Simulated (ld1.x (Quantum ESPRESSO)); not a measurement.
# Pseudopotential generation for copper: PAW, PBE

Do these settings give a usable potential? It is generated, then checked for transferability, scattering, ghosts and hardness.

Method: ld1.x (Quantum ESPRESSO) 7.5, PBE, scalar-relativistic.

### 1 The design

The settings as typed:

```
element                 : copper (Cu, Z = 29)
type                    : PAW
frozen core             : [Ne]
valence charge          : 19
reference configuration : 3s2 3p6 3d10 4s0.5 4p0 (charge +0.5)
partial waves           : 3s (bound): rcut 0.95, rcutus 1.10 bohr; 4s (bound): rcut 0.95, rcutus 1.10 bohr; 3p (bound): rcut 1.50, rcutus 1.60 bohr; 4p (bound, empty): rcut 1.50, rcutus 1.60 bohr; 3d (bound): rcut 1.50, rcutus 1.70 bohr; 3d channel at 0.35 Ry: rcut 1.50, rcutus 1.70 bohr
local potential         : all-electron potential smoothed inside 0.90 bohr (lloc = -1)
core correction         : Bessel-smoothed model core, default radius (core density twice the valence density)
augmentation charge     : PSQ, inside the norm-conserving radii
```

An earlier all-electron run gives the scale for the radii.

All-electron outer shells of the reference configuration (PBE, scalar-relativistic, ld1.x):

```tsv
shell	level (eV)	outermost node (bohr)	outermost maximum (bohr)
2s	-1066.44	0.07	0.20
2p	-920.96	–	0.16
3s	-118.78	0.29	0.61
3p	-76.24	0.26	0.62
3d	-9.13	–	0.60
4s	-8.10	0.89	2.19
4p	-3.42	0.97	3.10
```

### 2 Generating the potential

The input, Cu.in:

```
 &input
   title='Cu', zed=29., rel=1, dft='PBE', iswitch=3,
   config='[Ar] 3d10 4s0.5 4p0',
   nld=3, rlderiv=1.85, eminld=-11.0, emaxld=5.0, deld=0.04
 /
 &inputp
   pseudotype=3, lpaw=.true., tm=.true., lloc=-1, rcloc=0.90,
   nlcc=.true., new_core_ps=.true.,
   which_augfun='PSQ', rmatch_augfun_nc=.true.,
   file_pseudopw='Cu.UPF', file_wfcaegen='ae.wfc', file_wfcncgen='nc.wfc', file_beta='beta', file_chi='chi', file_wfcusgen='us.wfc'
 /
6
3S  1  0   2.00   0.00  0.95  1.10  0.0
4S  2  0   0.50   0.00  0.95  1.10  0.0
3P  2  1   6.00   0.00  1.50  1.60  0.0
4P  3  1   0.00   0.00  1.50  1.60  0.0
3D  3  2  10.00   0.00  1.50  1.70  0.0
3D  3  2   0.00   0.35  1.50  1.70  0.0
 &test
   configts(1)='3s2 3p6 3d10 4s0.5 4p0'
 /
```

Launch:

```bash
ld1.x < Cu.in > Cu.out
```

What the program wrote to Cu.out (without the banner and most projector matrices):

```text
     Program LD1 v.7.5
     --------------------------- All-electron run ----------------------------

     Cu
     scalar relativistic calculation

     atomic number is 29.00
     dft =PBE   lsd =0 sic =0 latt =0  beta=0.20 tr2=1.0E-14
     Exchange-correlation= PBE
                           (   1   4   3   4   0   0   0)
     mesh =1199 r(mesh) = 100.25372 a.u. xmin = -7.00 dx = 0.01250
     1 Ry =  13.60569312 eV, c = 137.03599908

     n l     nl                  e(Ry)          e(Ha)          e(eV)
     1 0     1S 1( 2.00)      -650.8493      -325.4246     -8855.2552
     2 0     2S 1( 2.00)       -78.3821       -39.1911     -1066.4429
     2 1     2P 1( 6.00)       -67.6890       -33.8445      -920.9554
     3 0     3S 1( 2.00)        -8.7305        -4.3653      -118.7845
     3 1     3P 1( 6.00)        -5.6036        -2.8018       -76.2404
     3 2     3D 1(10.00)        -0.6711        -0.3355        -9.1305
     4 0     4S 1( 0.50)        -0.5952        -0.2976        -8.0977
     4 1     4P 1( 0.00)        -0.2513        -0.1257        -3.4194

     final scf error:  2.2E-15 reached in  28 iterations

     Etot =   -3309.469123 Ry,   -1654.734561 Ha,  -45027.621283 eV

     Ekin =    3358.706701 Ry,    1679.353350 Ha,   45697.532660 eV
     Encl =   -7960.415538 Ry,   -3980.207769 Ha, -108306.970940 eV
     Eh   =    1427.162622 Ry,     713.581311 Ha,   19417.536678 eV
     Exc  =    -134.922908 Ry,     -67.461454 Ha,   -1835.719681 eV

     normalization and overlap integrals

     s(1S/1S) =  1.000000  <r> =   0.0521  <r2> =    0.0037  r(max) =   0.0341
     s(2S/2S) =  1.000000  <r> =   0.2352  <r2> =    0.0653  r(max) =   0.1960
     s(2P/2P) =  1.000000  <r> =   0.2064  <r2> =    0.0523  r(max) =   0.1585
     s(3S/3S) =  1.000000  <r> =   0.7123  <r2> =    0.5869  r(max) =   0.6112
     s(3P/3P) =  1.000000  <r> =   0.7500  <r2> =    0.6660  r(max) =   0.6189
     s(3D/3D) =  1.000000  <r> =   1.0309  <r2> =    1.4945  r(max) =   0.6036
     s(4S/4S) =  1.000000  <r> =   2.7469  <r2> =    8.8041  r(max) =   2.1874
     s(4P/4P) =  1.000000  <r> =   3.9806  <r2> =   18.7985  r(max) =   3.1040

     ------------------------ End of All-electron run ------------------------

     --------------------- Generating PAW atomic setup --------------------

      Generating local potential from pseudized AE potential:
      Matching radius rcloc =   0.9000

      Local pseudo, rcloc= 0.889 Estimated cut-off energy=    31.40 Ry

      Computing core charge for nlcc:

       r > 0.33 : true rho core
      Core charge pseudized with two Bessel functions
      Integrated core pseudo-charge :   7.53
      Wfc-us  3S rcutus= 1.114  Estimated cut-off energy=    42.96 Ry
      Wfc-us  4S rcutus= 1.114  Estimated cut-off energy=    86.07 Ry
      Wfc-us  3P rcutus= 1.580  Estimated cut-off energy=    34.92 Ry
      Wfc-us  4P rcutus= 1.580  Estimated cut-off energy=    66.25 Ry
      Wfc-us  3D rcutus= 1.704  Estimated cut-off energy=    40.27 Ry
      Wfc-us  3D rcutus= 1.704  Estimated cut-off energy=    69.17 Ry

     Required augmentation: PSQ   radius:    1.700000

     Q pseudized with Bessel functions
     Expected ecutrho=     389.5120 due to l1=  0   l2=  2

     Estimated PAW energy = -486.382916 Ryd

     The PAW screened D coefficients
    14.41896     5.28996     0.00000     0.00000     0.00000     0.00000
     5.28996     1.71085     0.00000     0.00000     0.00000     0.00000
     0.00000     0.00000    -3.92484     1.10249     0.00000     0.00000
     0.00000     0.00000     1.10249     0.62172     0.00000     0.00000
     0.00000     0.00000     0.00000     0.00000    -1.09672    -0.49505
     0.00000     0.00000     0.00000     0.00000    -0.49505    -0.67336

     The PAW descreened D coefficients (US)
     3.30051    -1.00641     0.00000     0.00000     0.00000     0.00000
    -1.00641    -0.49152     0.00000     0.00000     0.00000     0.00000
     0.00000     0.00000    10.31114    -1.22281     0.00000     0.00000
     0.00000     0.00000    -1.22281    -3.55522     0.00000     0.00000
     0.00000     0.00000     0.00000     0.00000    10.02552     6.17295
     0.00000     0.00000     0.00000     0.00000     6.17295     0.11282

     ------------------- End of pseudopotential generation -------------------

     [... the all-electron block is printed once more ...]


     Computing logarithmic derivative in   1.84776
     Computing logarithmic derivative in   1.84776
     Computing the partial wave expansion
     R is outside the sphere for l=    0 j= 0.00
     R is outside the sphere for l=    0 j= 0.00
     R is outside the sphere for l=    1 j= 0.00
     R is outside the sphere for l=    1 j= 0.00
     R is outside the sphere for l=    2 j= 0.00
     R is outside the sphere for l=    2 j= 0.00

     ---------------------- Testing the pseudopotential ----------------------

     Cu
     scalar relativistic calculation

     atomic number is 29.00   valence charge is 19.00
     dft = SLA  PW   PBX  PBC   lsd =0 sic =0 latt =0  beta=0.20 tr2=1.0E-14
     mesh =1199 r(mesh) = 100.25372 xmin = -7.00 dx = 0.01250

     n l     nl             e AE (Ry)        e PS (Ry)    De AE-PS (Ry)
     1 0     3S   1( 2.00)       -8.73050       -8.73050       -0.00001
     2 1     3P   1( 6.00)       -5.60357       -5.60357        0.00000
     3 2     3D   1(10.00)       -0.67108       -0.67109        0.00001
     2 0     4S   1( 0.50)       -0.59517       -0.59516       -0.00000
     3 1     4P   1( 0.00)       -0.25132       -0.25132        0.00001

     eps = 3.3E-15  iter =  6

     Etot =   -3309.469123 Ry,   -1654.734561 Ha,  -45027.621283 eV
     Etotps =  -486.382894 Ry,    -243.191447 Ha,   -6617.576392 eV

     Ekin =     438.027214 Ry,     219.013607 Ha,    5959.663854 eV
     Encl =   -1137.115960 Ry,    -568.557980 Ha,  -15471.250796 eV
     Ehrt =     347.628805 Ry,     173.814403 Ha,    4729.730848 eV
     Ecxc =    -134.922953 Ry,     -67.461477 Ha,   -1835.720298 eV
     (Ecc =     -45.152916 Ry,     -22.576458 Ha,    -614.336715 eV)

     ---------------------- End of pseudopotential test ----------------------
```

Wall time 2.6 s (1 thread of Neoverse-N1, shared host). (Generation and the later configuration tests together.)

All-electron and pseudo partial waves u(r) = r·R(r), from the program's wave files:

```csv
r (bohr),3d AE,3d PS,4p AE,4p PS
0.085,0.0719,0.0010,-0.0882,0.0281
0.170,0.2948,0.0081,-0.0826,0.1070
0.255,0.5462,0.0262,0.0006,0.2216
0.340,0.7484,0.0588,0.0875,0.3502
0.425,0.8819,0.1071,0.1461,0.4687
0.510,0.9526,0.1700,0.1711,0.5557
0.595,0.9747,0.2441,0.1681,0.5958
0.680,0.9637,0.3242,0.1451,0.5827
0.765,0.9321,0.4041,0.1093,0.5198
0.850,0.8889,0.4774,0.0664,0.4179
0.935,0.8401,0.5386,0.0201,0.2934
1.020,0.7894,0.5833,-0.0271,0.1637
1.105,0.7391,0.6095,-0.0735,0.0436
1.190,0.6904,0.6170,-0.1181,-0.0572
1.275,0.6441,0.6081,-0.1604,-0.1353
1.360,0.6006,0.5862,-0.2001,-0.1930
1.445,0.5599,0.5558,-0.2370,-0.2360
1.530,0.5219,0.5214,-0.2710,-0.2710
1.615,0.4867,0.4867,-0.3024,-0.3024
1.700,0.4540,0.4540,-0.3310,-0.3310
1.785,0.4236,0.4236,-0.3570,-0.3570
1.870,0.3955,0.3955,-0.3805,-0.3805
1.955,0.3693,0.3693,-0.4018,-0.4018
2.040,0.3451,0.3451,-0.4207,-0.4207
2.125,0.3226,0.3226,-0.4376,-0.4376
2.210,0.3016,0.3016,-0.4525,-0.4525
```

(Part 1 of 2 ends here.)
